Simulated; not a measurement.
**CH2NOSi (SMILES O=C=N[SiH2]): UCAM-B3LYP/6-311+G(d,p)**

Aim: the vertical electron affinity of CH2NOSi at UCAM-B3LYP/6-311+G**, from 2 runs. 

Program for the calculation: unnamed code.

93 further runs of the same task are left out: 93 set aside as unsound or not needed.

### Step 1. The system as given

CH2NOSi has 6 atoms, charge 0, and is taken as a doublet. SMILES: `O=C=N[SiH2]`. The coordinates come from a PBE0-D4/def2-TZVP relaxation.

Bond lengths: O1–C2 1.164 Å, C2–N3 1.195 Å, N3–Si4 1.706 Å, Si4–H5 1.486 Å, Si4–H6 1.486 Å. Angles: O1–C2–N3 178.3°, C2–N3–Si4 162.2°, N3–Si4–H5 108.6°, N3–Si4–H6 108.6°, H5–Si4–H6 111.4°.

### Step 2. The energy at UCAM-B3LYP/6-311+G(d,p)

File molecule.yaml:

```yaml
crystal:
  periodic: [false, false, false]
  atoms:
    - {symbol: O, position_ang: [1.089700, -2.025700, 1.610400]}
    - {symbol: C, position_ang: [0.648500, -1.177800, 0.945400]}
    - {symbol: "N", position_ang: [0.216300, -0.284900, 0.279200]}
    - {symbol: Si, position_ang: [-0.683300, 0.591600, -0.875300]}
    - {symbol: H, position_ang: [0.261300, 1.214200, -1.839100]}
    - {symbol: H, position_ang: [-1.490500, 1.618700, -0.166800]}
basis:
  gaussian: {orbitals: 6-311+G_st__st_-spherical.json}
magnetization: {spin_polarized: true, initial_magnetization: 1}
hamiltonian: {xc: {name: CAM-B3LYP}}
accuracy: high
output: {orbitals: {seedname: orbitals}}
```

The basis set 6-311+G** is read from a file made from the Basis Set Exchange's data (not shown).

Command:

```console
$ dft run molecule.yaml --threads 1 --pin off --max-ram 3480MiB --events-out events.jsonl --progress --plain --runs-dir runs
```

Standard output:

```text
Warning: RAYON_NUM_THREADS=1 ignored (pool sized by the plan → 1); use --threads N
Functional definition: CAM-B3LYP
  name "CAM-B3LYP"
  parameter alpha = 0.19
  parameter beta = 0.46
  parameter omega = 0.33/bohr
  parameter ac = 0.81
  exchange = (1 - alpha - beta)*b88_x + beta*b88_x_sr(omega) + alpha*exact_x + beta*exact_x_lr(omega)
  correlation = (1 - ac)*vwn5_c + ac*lyp_c
1828 factors; integrals over basis functions are off by at most 6.0e-9 eV
446 factors; integrals over basis functions are off by at most 2.2e-9 eV
mean field evaluation 1: about -12477.8671 eV, gradient 3.9e1 eV
mean field evaluation 2: about -12475.8448 eV, gradient 4.6e1 eV
mean field evaluation 4: about -12483.2176 eV, gradient 1.6e0 eV
mean field evaluation 8: about -12483.3808 eV, gradient 3.0e-1 eV
mean field evaluation 16: about -12483.3814 eV, gradient 4.0e-4 eV
mean field -12483.38141930 eV, -458.7558056195 hartree, gradient 9.7e-8 eV, S^2 0.752221; 0 other end points of the search recorded, 0 dependent functions left out
reference -12483.38143904 eV, -458.7558063448 hartree; 19, 18 occupied and 89, 90 virtual orbitals, 1828 factors
Total energy: -12483.38143904 eV, -458.7558063448 hartree
```

Run time: 15 s. Hardware: 1 thread of Arm Neoverse V1, shared host; peak memory 0.48 GiB.

### Step 3. The singlet anion

File molecule.yaml:

```yaml
crystal:
  periodic: [false, false, false]
  atoms:
    - {symbol: O, position_ang: [1.089700, -2.025700, 1.610400]}
    - {symbol: C, position_ang: [0.648500, -1.177800, 0.945400]}
    - {symbol: N, position_ang: [0.216300, -0.284900, 0.279200]}
    - {symbol: Si, position_ang: [-0.683300, 0.591600, -0.875300]}
    - {symbol: H, position_ang: [0.261300, 1.214200, -1.839100]}
    - {symbol: H, position_ang: [-1.490500, 1.618700, -0.166800]}
basis:
  gaussian:
    orbitals: 6-311+G_st__st_-spherical.json
total_charge: -1
hamiltonian:
  xc: {name: CAM-B3LYP}
accuracy: high
output:
  orbitals: {seedname: orbitals}
```

The basis set 6-311+G** is read from a file made from the Basis Set Exchange's data (not shown).

Command:

```console
$ dft run molecule.yaml --threads 1 --pin off --max-ram 3480MiB --events-out events.jsonl --progress --plain --runs-dir runs
```

Standard output, shortened:

```text
Warning: RAYON_NUM_THREADS=1 ignored (pool sized by the plan → 1); use --threads N
[... 8 set-up lines as earlier in the session ...]
1828 factors; integrals over basis functions are off by at most 6.0e-9 eV
446 factors; integrals over basis functions are off by at most 2.2e-9 eV
mean field evaluation 1: about -12481.7580 eV, gradient 3.5e1 eV
mean field evaluation 2: about -12479.0011 eV, gradient 5.4e1 eV
mean field evaluation 4: about -12484.4122 eV, gradient 4.3e0 eV
mean field evaluation 8: about -12484.5925 eV, gradient 2.0e-1 eV
mean field evaluation 16: about -12484.5927 eV, gradient 7.0e-4 eV
mean field -12484.59272831 eV, -458.8003204044 hartree, gradient 5.6e-8 eV, S^2 0.000000; 0 other end points of the search recorded, 0 dependent functions left out
reference -12484.59274554 eV, -458.8003210377 hartree; 19, 19 occupied and 89, 89 virtual orbitals, 1828 factors
Total energy: -12484.59274554 eV, -458.8003210377 hartree
```

Wall time 9.6 s (1 thread of Arm Neoverse V1, shared host); peak memory 0.35 GiB.

### Step 4. Results

At UCAM-B3LYP/6-311+G**:

| quantity | value |
| --- | --- |
| doublet CH2NOSi: total energy | -458.75581 Eh |
| doublet CH2NOSi: HOMO energy (highest over α and β) | -7.64 eV |
| doublet CH2NOSi: LUMO energy (lowest over α and β) | -2.03 eV |
| doublet CH2NOSi: ⟨S²⟩ | 0.752 |
| singlet anion: total energy | -458.80032 Eh |
| singlet anion: HOMO energy | -0.49 eV |
| singlet anion: LUMO energy | 4.11 eV |
| singlet anion: HOMO–LUMO gap (to an unbound level, set by the basis) | 4.60 eV |
| vertical electron affinity (to the singlet anion) | 1.211 eV |

What this shows: At fixed nuclei the extra electron is bound by 1.21 eV (28 kcal/mol).
